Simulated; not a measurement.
**ZnC4: from a guess to a relaxed structure**

Aim: relax a trial structure of ZnC4 and see where it ends.

Method: DFT PBE, scalar-relativistic, plane waves, PAW.

## Step 1: Starting point

The structure is hexagonal, space group P6/mmm (No. 191). The conventional cell has a = 3.671 Å, b = 3.671 Å, c = 4.714 Å, α = 90.00°, β = 90.00°, γ = 120.00°. Zn (site symmetry 6/mmm) is surrounded by 8 C at 1.84 to 2.36 Å. Around C (site symmetry mmm) lie 4 C at 1.84 Å and 2 Zn at 1.84 Å. Around C (site symmetry 6/mmm) lie 2 Zn at 2.36 Å.

Structure file:

```cif
data_structure
_symmetry_space_group_name_H-M 'P 1'
_symmetry_Int_Tables_number 1
_cell_length_a 3.6714
_cell_length_b 3.6714
_cell_length_c 4.7144
_cell_angle_alpha 90.000
_cell_angle_beta 90.000
_cell_angle_gamma 120.000
_cell_volume 55.03
loop_
_atom_site_label
_atom_site_type_symbol
_atom_site_fract_x
_atom_site_fract_y
_atom_site_fract_z
_atom_site_occupancy
Zn1 Zn 0.00000 0.00000 0.00000 1
C1 C 0.50000 0.00000 0.00000 1
C2 C 0.00000 0.50000 0.00000 1
C3 C 0.50000 0.50000 0.00000 1
C4 C 0.00000 0.00000 0.50000 1
```

Recipe of the guess: random cell by space group and Wyckoff sites (P6/mmm, No. 191). Lengths come from tabulated atomic sizes and are only a guess.

## Step 2: The guess as it stands, on a coarse mesh

input.yaml reads:

```yaml
crystal:
  lattice:
    - [3.67136154, 0.0, 0.0]
    - [-1.83568077, 3.17949236, 0.0]
    - [0.0, 0.0, 4.71435065]
  atoms:
    - { symbol: Zn, position: [0.0, 0.0, 0.0] }
    - { symbol: C, position: [0.5, 0.0, 0.0] }
    - { symbol: C, position: [0.0, 0.5, 0.0] }
    - { symbol: C, position: [0.5, 0.5, 0.0] }
    - { symbol: C, position: [0.0, 0.0, 0.5] }
basis:
  ecutwfc: 420
kpoints:
  mp_grid: { grid: [6, 6, 4] }
hamiltonian:
  xc: pbe
scf:
  occupations: { method: gaussian, width: 0.1 }
  lower_state_search: "off"
output:
  forces: true
  stress: true
  eigenvalues: true
```

Started as:

```console
$ dft run input.yaml --threads 1 --pin off --max-ram 2048MiB --backend cpu --events-out ev --progress --plain --runs-dir out
```

The log of the run (excerpt; [...] marks lines left out):

```text
Warning: RAYON_NUM_THREADS=1 ignored (pool sized by the plan → 1); use --threads N
[...]
Pseudopotentials: kind: paw
Pseudopotential: Zn, paw, valence charge 12, recommended cutoff 420 eV (normal), Zn.paw
Pseudopotential: C, paw, valence charge 4, recommended cutoff 420 eV (normal), C.paw
Functional definition: PBE
[...]
Crystal: 5 atoms, lattice volume = 55.031 Å³
Basis set: ecut = 420 eV, 1035 PW (Γ), exchange–correlation on 50×50×64 points (8 copies of the dense FFT grid, shifted against one another)
Bands: 19, of which v1, the nominal top of the filled ones, is band 14 counted from 1 (13 counted from 0)
Symmetry: 24 space group operations
Space group: P6/mmm (ITA 191), of the structure as read, at distance tolerance 3.8e-5 Å
k-points: 21 of 144
[...]
SCF iter   1: F=—  HF=-4301.636976 eV  |F-HF|=—  |Δ(HF+E_count)|=         —  Δρ=2.98e-2  dr2=3.81e-1  ethr=1.77e-3  ⟨swp⟩=5.3  Hψ=1963  notcnv=0
[...]
SCF iter   8: F=-4301.545780 eV  HF=-4301.545780 eV  |F-HF|=1.75e-8  |Δ(HF+E_count)|=   2.37e-7  Δρ=8.76e-6  dr2=3.53e-8  ethr=3.57e-10  ⟨swp⟩=4.8  Hψ=1843  notcnv=0
[...]
SCF converged after 8 iterations
Free energy (F): -4301.545780 eV
[...]
E sigma→0 (E₀):  -4301.534033 eV
Entropy (-TS):   -0.023495 eV (-4.699 meV/atom)
Fermi energy:    7.036774 eV
[...]
--- Forces (eV/Å), atoms counted from 1 ---
  atom   1  Zn     0.00000000     0.00000000     0.00000000
  atom   2  C      0.00000000     0.00000000     0.00000000
  atom   3  C     -0.00000000     0.00000000     0.00000000
  atom   4  C     -0.00000000    -0.00000000     0.00000000
  atom   5  C      0.00000000    -0.00000000     0.00000000
[...]
--- Stress (GPa, compression-positive) ---
       52.270451      -0.000000       0.000000
       -0.000000      52.270451       0.000000
        0.000000       0.000000      -4.408140
  P = ⅓ Tr σ = 33.3776 GPa (333.776 kbar)
--- Band table (eV; the first three rows and the last of 21) ---
  k-point 0: bands = ["-11.4439", "-3.7869", "-3.7869", "-2.9564", "-2.3809", "-1.4305", "-1.4305", "-0.3381", "-0.3381", "0.0635", "0.0663", "4.0630", "4.0630", "7.3573", "7.9241", "7.9241", "8.9119", "8.9119", "12.0049"]
[...]
```

It took 2.3 s on 1 thread of Arm Neoverse V1, shared host; peak memory 0.3 GiB.

The probe gives pressure 33.4 GPa, largest force 0.00 eV/Å, gap on this mesh none (metal). A guess like this is first relaxed loosely on the coarse mesh.

## Step 3: Rough relaxation on the coarse mesh

Changes to input.yaml since step 2:

```diff
@@ -24 +24,6 @@
   eigenvalues: true
+relax:
+  adjacent_minimum: "off"
+  f_tol: 0.04
+  max_steps: 70
+  cell: { stress_tol: 0.4 }
```

Started as:

```console
$ dft run input.yaml --threads 1 --pin off --max-ram 2048MiB --backend cpu --events-out ev --progress --plain --runs-dir out
```

The log of the run:

```text
Warning: RAYON_NUM_THREADS=1 ignored (pool sized by the plan → 1); use --threads N
Engine: dft, aarch64-unknown-linux-gnu
[... 4 set-up lines as earlier in the session ...]
  parameter kappa = 0.804
  parameter beta = 0.06672455060314922
  exchange = pbe_x(kappa = kappa, mu = beta*pi^2/3)
  correlation = pbe_c(beta = beta)
Crystal: 5 atoms, lattice volume = 55.031 Å³
Basis set: ecut = 420 eV, 1035 PW (Γ), exchange–correlation on 50×50×64 points (8 copies of the dense FFT grid, shifted against one another)
Bands: 19, of which v1, the nominal top of the filled ones, is band 14 counted from 1 (13 counted from 0)
[... 2 set-up lines as earlier in the session ...]
k-points: 21 of 144
Non-local potential: Zn, projectors of the file, l = 0: 2, l = 1: 2, l = 2: 3, l = 3: 1
Non-local potential: C, projectors of the file, l = 0: 2, l = 1: 2, l = 2: 1
PAW form: soft (Blöchl's): semilocal exchange-correlation on the pseudo side does not see the compensation charge
PAW one-centre angular grid: Zn, 590 points (default); XC on 64 Gauss nodes
PAW one-centre angular grid: C, 110 points (default); XC on 64 Gauss nodes
Initial density: superposition of atomic densities (neutral atoms: chi_scale 0, normalization atom), corrected by the library's trained network
Initial wavefunctions: pseudopotential atomic-orbital guess
Functional: x = pbe(κ = 0.804, μ = 0.2195149727645171), c = pbe(β = 0.06672455060314922)
SCF iter   1: F=—  HF=-4301.636976 eV  |F-HF|=—  |Δ(HF+E_count)|=         —  Δρ=2.98e-2  dr2=3.81e-1  ethr=1.77e-3  ⟨swp⟩=5.3  Hψ=1963  notcnv=0
preconditioner: auto → LDOS  [metal: Δε(μ)=0.052 eV  Ē_g=9.827 eV  σ=0.100 eV  W_gap=0.28  n_scr=20 (ndim 8)  ℏωp=26.5 eV  f_vac=0.032  D(μ)=4.53/eV (n_scr^D=52)  β→1.0]
SCF iter   2: F=—  HF=-4301.679716 eV  |F-HF|=—  |Δ(HF+E_count)|=   4.27e-2  Δρ=3.58e-2  dr2=3.90e-1  ethr=1.36e-3  ⟨swp⟩=2.1  Hψ=912  notcnv=0  defer=7
SCF iter   3: F=—  HF=-4301.546126 eV  |F-HF|=—  |Δ(HF+E_count)|=   1.34e-1  Δρ=3.30e-3  dr2=5.48e-3  ethr=1.36e-3  ⟨swp⟩=2.0  Hψ=821  notcnv=0  defer=6
SCF iter   4: F=—  HF=-4301.545718 eV  |F-HF|=—  |Δ(HF+E_count)|=   4.08e-4  Δρ=1.47e-3  dr2=1.40e-3  ethr=1.96e-5  ⟨swp⟩=2.2  Hψ=706  notcnv=0  defer=6
SCF iter   5: F=—  HF=-4301.545660 eV  |F-HF|=—  |Δ(HF+E_count)|=   5.81e-5  Δρ=4.10e-4  dr2=1.06e-4  ethr=4.99e-6  ⟨swp⟩=2.2  Hψ=638  notcnv=0  defer=6
SCF iter   6: F=—  HF=-4301.545656 eV  |F-HF|=—  |Δ(HF+E_count)|=   4.17e-6  Δρ=1.36e-4  dr2=1.80e-5  ethr=3.77e-7  ⟨swp⟩=2.0  Hψ=629  notcnv=0  defer=6
SCF iter   7: F=—  HF=-4301.545780 eV  |F-HF|=—  |Δ(HF+E_count)|=   1.25e-4  Δρ=4.93e-5  dr2=1.15e-6  ethr=6.44e-8  ⟨swp⟩=1.0  Hψ=394  notcnv=0  defer=6
SCF iter   8: F=-4301.545780 eV  HF=-4301.545780 eV  |F-HF|=1.75e-8  |Δ(HF+E_count)|=   2.37e-7  Δρ=8.76e-6  dr2=3.53e-8  ethr=3.57e-10  ⟨swp⟩=4.8  Hψ=1843  notcnv=0
SCF 1 converged in 8 iterations: F = -4301.545780 eV  dr2 = 3.53e-8
relax step   1: F+E_penalty+E_count = -4301.54578016 eV  Δ(F+E_penalty+E_count) = +0.000e0 eV  max|allowed force component| = 8.940e-31 eV/Å  Δτ_max = 0.0000 Å  P = +33.378 GPa  Ω = 55.031 Å³  (8 SCF iters, dr2 threshold 1.00e-7 eV, accepted)
Crystal: 5 atoms, lattice volume = 57.233 Å³
Basis set: ecut = 420 eV, 1131 PW (Γ), exchange–correlation on 50×50×64 points (8 copies of the dense FFT grid, shifted against one another)
Initial density: handed on by an earlier stage of this run
Initial wavefunctions: those handed on with the density
iter 1 solved again at ethr=6.09e-4 eV; its pass at ethr=3.10e-3 eV (dr2=1.71e-1 eV) is discarded
SCF iter   1: F=—  HF=-4302.567432 eV  |F-HF|=—  |Δ(HF+E_count)|=         —  Δρ=1.33e-2  dr2=1.71e-1  ethr=6.09e-4  ⟨swp⟩=1.1  Hψ=3127  notcnv=0
preconditioner: auto → LDOS  [metal: Δε(μ)=0.017 eV  Ē_g=9.159 eV  σ=0.100 eV  W_gap=0.10  n_scr=20 (ndim 8)  ℏωp=26.0 eV  f_vac=0.031  D(μ)=4.33/eV (n_scr^D=52)  β→1.0]
SCF iter   2: F=—  HF=-4302.547896 eV  |F-HF|=—  |Δ(HF+E_count)|=   1.95e-2  Δρ=5.99e-3  dr2=1.84e-2  ethr=6.09e-4  ⟨swp⟩=1.5  Hψ=410  notcnv=0
SCF iter   3: F=—  HF=-4302.544856 eV  |F-HF|=—  |Δ(HF+E_count)|=   3.04e-3  Δρ=2.42e-3  dr2=5.34e-3  ethr=6.58e-5  ⟨swp⟩=2.0  Hψ=706  notcnv=0
SCF iter   4: F=—  HF=-4302.545118 eV  |F-HF|=—  |Δ(HF+E_count)|=   2.62e-4  Δρ=2.55e-3  dr2=2.19e-3  ethr=1.91e-5  ⟨swp⟩=2.3  Hψ=841  notcnv=0
SCF iter   5: F=—  HF=-4302.544344 eV  |F-HF|=—  |Δ(HF+E_count)|=   7.74e-4  Δρ=3.54e-4  dr2=4.74e-5  ethr=7.81e-6  ⟨swp⟩=2.1  Hψ=641  notcnv=0
SCF iter   6: F=—  HF=-4302.544442 eV  |F-HF|=—  |Δ(HF+E_count)|=   9.80e-5  Δρ=1.44e-4  dr2=1.10e-5  ethr=1.69e-7  ⟨swp⟩=2.2  Hψ=660  notcnv=0
SCF iter   7: F=-4302.544440 eV  HF=-4302.544440 eV  |F-HF|=2.84e-8  |Δ(HF+E_count)|=   2.28e-6  Δρ=9.21e-6  dr2=3.04e-8  ethr=1.79e-9  ⟨swp⟩=6.2  Hψ=2372  notcnv=0
SCF 2 converged in 7 iterations: F = -4302.544440 eV  dr2 = 3.04e-8
relax step   2: F+E_penalty+E_count = -4302.54443974 eV  Δ(F+E_penalty+E_count) = -9.987e-1 eV  max|allowed force component| = 6.350e-30 eV/Å  Δτ_max = 0.0000 Å  P = +21.355 GPa  Ω = 57.233 Å³  energy of the carried Pulay correction = -5.157e-3 eV  (7 SCF iters, dr2 threshold 5.00e-7 eV, accepted)
Crystal: 5 atoms, lattice volume = 59.952 Å³
Basis set: ecut = 420 eV, 1167 PW (Γ), exchange–correlation on 50×50×64 points (8 copies of the dense FFT grid, shifted against one another)
iter 1 solved again at ethr=8.73e-4 eV; its pass at ethr=3.10e-3 eV (dr2=2.44e-1 eV) is discarded
SCF iter   1: F=—  HF=-4303.515447 eV  |F-HF|=—  |Δ(HF+E_count)|=         —  Δρ=1.59e-2  dr2=2.43e-1  ethr=8.73e-4  ⟨swp⟩=1.5  Hψ=3444  notcnv=0
preconditioner: auto → LDOS  [metal: Δε(μ)=0.033 eV  Ē_g=8.573 eV  σ=0.100 eV  W_gap=0.18  n_scr=20 (ndim 8)  ℏωp=25.4 eV  f_vac=0.043  D(μ)=3.75/eV (n_scr^D=28)  β→1.0]
SCF iter   2: F=—  HF=-4303.483634 eV  |F-HF|=—  |Δ(HF+E_count)|=   3.18e-2  Δρ=4.81e-3  dr2=1.31e-2  ethr=8.68e-4  ⟨swp⟩=2.4  Hψ=498  notcnv=0
SCF iter   3: F=—  HF=-4303.485751 eV  |F-HF|=—  |Δ(HF+E_count)|=   2.12e-3  Δρ=5.39e-3  dr2=1.09e-2  ethr=4.68e-5  ⟨swp⟩=3.4  Hψ=1165  notcnv=0  defer=4
SCF iter   4: F=—  HF=-4303.481828 eV  |F-HF|=—  |Δ(HF+E_count)|=   3.92e-3  Δρ=2.21e-3  dr2=1.56e-3  ethr=3.89e-5  ⟨swp⟩=3.2  Hψ=809  notcnv=0  defer=4
SCF iter   5: F=—  HF=-4303.481320 eV  |F-HF|=—  |Δ(HF+E_count)|=   5.08e-4  Δρ=6.07e-4  dr2=1.41e-4  ethr=5.57e-6  ⟨swp⟩=2.2  Hψ=711  notcnv=0  defer=3
SCF iter   6: F=—  HF=-4303.481294 eV  |F-HF|=—  |Δ(HF+E_count)|=   2.58e-5  Δρ=1.51e-4  dr2=8.70e-6  ethr=5.02e-7  ⟨swp⟩=2.7  Hψ=683  notcnv=0  defer=3
SCF iter   7: F=-4303.481289 eV  HF=-4303.481289 eV  |F-HF|=1.00e-7  |Δ(HF+E_count)|=   5.15e-6  Δρ=1.39e-5  dr2=1.26e-7  ethr=1.79e-9  ⟨swp⟩=6.5  Hψ=2511  notcnv=0
SCF 3 converged in 7 iterations: F = -4303.481289 eV  dr2 = 1.26e-7
relax step   3: F+E_penalty+E_count = -4303.48128902 eV  Δ(F+E_penalty+E_count) = -9.368e-1 eV  max|allowed force component| = 1.317e-29 eV/Å  Δτ_max = 0.0000 Å  P = +9.409 GPa  Ω = 59.952 Å³  energy of the carried Pulay correction = -1.097e-2 eV  (7 SCF iters, dr2 threshold 5.00e-7 eV, accepted)
[... 12 lines left out ...]
relax step   4: F+E_penalty+E_count = -4303.80017101 eV  Δ(F+E_penalty+E_count) = -3.189e-1 eV  max|allowed force component| = 7.971e-31 eV/Å  Δτ_max = 0.0000 Å  P = -1.483 GPa  Ω = 63.152 Å³  energy of the carried Pulay correction = -1.764e-2 eV  (6 SCF iters, dr2 threshold 5.00e-7 eV, accepted)
[... 13 lines left out ...]
relax step   5: F+E_penalty+E_count = -4303.82629311 eV  Δ(F+E_penalty+E_count) = -2.612e-2 eV  max|allowed force component| = 3.386e-31 eV/Å  Δτ_max = 0.0000 Å  P = +1.019 GPa  Ω = 60.450 Å³  energy of the carried Pulay correction = -1.073e-2 eV  (8 SCF iters, dr2 threshold 5.00e-7 eV, accepted)
[... 10 lines left out ...]
relax step   6: F+E_penalty+E_count = -4303.82916393 eV  Δ(F+E_penalty+E_count) = -2.871e-3 eV  max|allowed force component| = 5.522e-31 eV/Å  Δτ_max = 0.0000 Å  P = +0.060 GPa  Ω = 61.284 Å³  energy of the carried Pulay correction = -1.286e-2 eV  (6 SCF iters, dr2 threshold 5.00e-7 eV, accepted)
[... 12 lines left out ...]
relax step   7: F+E_penalty+E_count = -4303.90611550 eV  Δ(F+E_penalty+E_count) = -7.695e-2 eV  max|allowed force component| = 3.944e-31 eV/Å  Δτ_max = 0.0000 Å  P = +1.242 GPa  Ω = 61.284 Å³  stress off target by 1.79e0 GPa  SCF on the basis re-selected at this cell (its energy is not comparable with the rows above)  (7 SCF iters)
[... 10 lines left out ...]
relax step   8: F+E_penalty+E_count = -4303.90873326 eV  Δ(F+E_penalty+E_count) = -2.618e-3 eV  max|allowed force component| = 3.747e-30 eV/Å  Δτ_max = 0.0000 Å  P = +0.134 GPa  Ω = 61.792 Å³  energy of the carried Pulay correction = -1.120e-3 eV  (5 SCF iters, dr2 threshold 5.00e-7 eV, accepted)
iter 1 solved again at ethr=9.78e-8 eV; its pass at ethr=3.10e-3 eV (dr2=2.74e-5 eV) is discarded
SCF iter   1: F=—  HF=-4303.909626 eV  |F-HF|=—  |Δ(HF+E_count)|=         —  Δρ=1.40e-4  dr2=8.16e-7  ethr=9.78e-8  ⟨swp⟩=3.4  Hψ=3172  notcnv=0
preconditioner: auto → LDOS  [metal: Δε(μ)=0.059 eV  Ē_g=8.019 eV  σ=0.100 eV  W_gap=0.30  n_scr=20 (ndim 8)  ℏωp=25.0 eV  f_vac=0.037  D(μ)=3.39/eV (n_scr^D=28)  β→1.0]
SCF iter   2: F=—  HF=-4303.909868 eV  |F-HF|=—  |Δ(HF+E_count)|=   2.42e-4  Δρ=1.40e-5  dr2=1.32e-7  ethr=2.92e-9  ⟨swp⟩=2.3  Hψ=676  notcnv=0
SCF iter   3: F=—  HF=-4303.909868 eV  |F-HF|=—  |Δ(HF+E_count)|=   4.09e-9  Δρ=1.33e-5  dr2=7.90e-8  ethr=4.72e-10  ⟨swp⟩=2.7  Hψ=766  notcnv=0
SCF iter   4: F=—  HF=-4303.909868 eV  |F-HF|=—  |Δ(HF+E_count)|=   2.09e-8  Δρ=7.74e-6  dr2=1.94e-8  ethr=2.82e-10  ⟨swp⟩=2.0  Hψ=619  notcnv=0
SCF iter   5: F=-4303.909868 eV  HF=-4303.909868 eV  |F-HF|=1.24e-9  |Δ(HF+E_count)|=   1.09e-9  Δρ=2.34e-6  dr2=2.28e-9  ethr=1.14e-11  ⟨swp⟩=3.1  Hψ=1619  notcnv=0
SCF 9 converged in 5 iterations: F = -4303.909868 eV  dr2 = 2.28e-9
relax step   9: F+E_penalty+E_count = -4303.90986775 eV  Δ(F+E_penalty+E_count) = -1.134e-3 eV  max|allowed force component| = 4.089e-30 eV/Å  Δτ_max = 0.0000 Å  P = +0.135 GPa  Ω = 61.792 Å³  stress off target by 1.96e-1 GPa  SCF on the basis re-selected at this cell (its energy is not comparable with the rows above)  (5 SCF iters)
basis re-selected at this cell: Δ(F+E_penalty+E_count) = -1.134e-3 eV, ΔP = +0.001 GPa vs the last step (what re-selecting the basis moved, of the pressure what is left beyond the Pulay correction that the steps carried, after the strain that the cell walked since its last selection, with what the two solves' SCF thresholds leave and, on support functions, any second-order correction that the steps lacked; it is no measure of the basis error at this ecutwfc). This SCF's stress stands 1.96e-1 GPa from its target on what of the cell is left free (relax.cell.stress_tol is 4.00e-1 GPa) and its largest allowed force component is 4.09e-30 eV/Å (relax.f_tol is 4.00e-2 eV/Å): within both
SCF converged after 5 iterations
Free energy (F): -4303.909868 eV
Harris-Foulkes:  -4303.909868 eV  (|F-HF|=1.24e-9)
Internal energy: -4303.892932 eV  (E = F + TS)
E sigma→0 (E₀):  -4303.901400 eV
Entropy (-TS):   -0.016936 eV (-3.387 meV/atom)
Fermi energy:    5.462613 eV
--- Per-component energies (eV) ---
  E_band       = -28.151829
  E_kinetic    = 438.213276
  E_local      = -2586.699293  (includes V_loc(G=0)·N_el)
  E_nonlocal   = 724.174996
  E_hartree    = 1038.193268
  E_xc         = -318.955676
  E_vxc        = -276.122587  (∫ρ·V_xc dr)
  E_paw        = -2211.923378  (= ΣΔE_a)
  E_vpaw       = -404.105609  (= ΣTr[D̂ρ^β])
  E_aug_tail   = -0.000303  (compensation charges beyond the density's cutoff)
  E_ewald      = -1386.895822
  E_smearing   = -0.016936  (= −TS)
  E_closure    = 0.000000  (closes the sum)
  Σ components = -4303.909868   (vs F -4303.909868, Δ=0.00e0)
--- Forces (eV/Å), atoms counted from 1 ---
  atom   1  Zn    -0.00000000     0.00000000     0.00000000
  atom   2  C      0.00000000     0.00000000     0.00000000
  atom   3  C      0.00000000     0.00000000     0.00000000
  atom   4  C     -0.00000000     0.00000000     0.00000000
  atom   5  C      0.00000000     0.00000000     0.00000000
  max |Σ_I F_I| component: 3.63e-30 eV/Å
--- Stress (GPa, compression-positive) ---
        0.196192       0.000000       0.000000
        0.000000       0.196192       0.000000
        0.000000       0.000000       0.013339
  P = ⅓ Tr σ = 0.1352 GPa (1.352 kbar)
--- Band table (eV; the first three rows and the last of 21) ---
  k-point 0: bands = ["-9.4606", "-4.6278", "-3.3232", "-3.3232", "-1.6689", "-1.6689", "-0.7610", "0.0620", "0.1382", "0.1382", "0.8242", "0.9908", "0.9908", "5.6713", "6.3020", "6.3020", "7.2641", "7.2641", "9.7314"]
  k-point 1: bands = ["-9.3218", "-4.5607", "-3.3087", "-3.3087", "-1.7295", "-1.7295", "-1.4893", "-0.7380", "0.2892", "0.2892", "1.0189", "1.0189", "2.1551", "4.9293", "6.0503", "6.0503", "7.0377", "7.0377", "10.4130"]
  k-point 2: bands = ["-9.1697", "-4.4787", "-3.2941", "-3.2941", "-2.3542", "-1.7839", "-1.7839", "-0.7148", "0.4412", "0.4412", "1.0484", "1.0484", "2.9528", "4.1130", "5.8004", "5.8004", "6.8212", "6.8212", "10.4184"]
  k-point 20: bands = ["-6.6034", "-6.6034", "-4.7655", "-3.9788", "-2.3302", "-2.1940", "-2.1940", "-1.9688", "-1.9688", "3.0483", "3.0483", "3.1511", "3.8937", "3.8937", "6.9226", "7.2599", "7.2599", "7.6754", "9.3779"]
--- Relaxed structure (7 steps of the walk, 7 accepted, 2 SCFs on fresh bases) ---
  F+E_penalty+E_count = -4303.90986775 eV   max|allowed force component| = 4.089e-30 eV/Å   (the final SCF, on the basis selected at the relaxed cell)
  cell:  # Å, volume = 61.7915 Å³
    - [4.1826389653434255, 1.161837482025117e-34, 0.0]
    - [-2.0913194826717127, 3.6222715988460665, 0.0]
    - [0.0, 0.0, 4.078473204416178]
  atoms:
    - { symbol: Zn, position: [1.9325289658706425e-35, 1.5577170726000175e-35, 0.0] }
    - { symbol: C, position: [0.5, 1.0371635192248214e-35, 0.0] }
    - { symbol: C, position: [0.0, 0.5, 0.0] }
    - { symbol: C, position: [0.5, 0.5, 0.0] }
    - { symbol: C, position: [-4.107559560233119e-35, -2.2439013020491394e-35, 0.5] }
```

Run time: 20 s. Hardware: 1 thread of Arm Neoverse V1, shared host; peak memory 0.32 GiB.

Relaxation path:

| step | energy from step 1 (eV/cell) | largest force component (eV/Å) | pressure (GPa) | volume (Å³) |
| --- | --- | --- | --- | --- |
| 1 | 0.0000 | 0.0000 | 33.38 | 55.03 |
| 2 | -0.9987 | 0.0000 | 21.36 | 57.23 |
| 3 | -1.9355 | 0.0000 | 9.41 | 59.95 |
| 4 | -2.2544 | 0.0000 | -1.48 | 63.15 |
| 5 | -2.2805 | 0.0000 | 1.02 | 60.45 |
| 6 | -2.2834 | 0.0000 | 0.06 | 61.28 |
| 7 | -2.3603 | 0.0000 | 1.24 | 61.28 |
| 8 | -2.3630 | 0.0000 | 0.13 | 61.79 |
| 9 | -2.3641 | 0.0000 | 0.14 | 61.79 |

Step 1 is the start. Steps 7, 9 each repeat the geometry before them on a plane-wave basis chosen anew, so the energy can jump there without any move.

|  | before | after | change |
| --- | --- | --- | --- |
| a (Å) | 3.671 | 4.183 | +13.9 % |
| b (Å) | 3.671 | 4.183 | +13.9 % |
| c (Å) | 4.714 | 4.078 | -13.5 % |
| volume (Å³/atom) | 11.01 | 12.36 | +12.3 % |
| shortest distance (Å) | 1.836 | 2.039 | +11.1 % |
| space group (0.01 Å) | P6/mmm | P6/mmm | same |

The run keeps the 24 symmetry operations of the start, so it could not have lowered the symmetry.

[end of part 1 of 2]
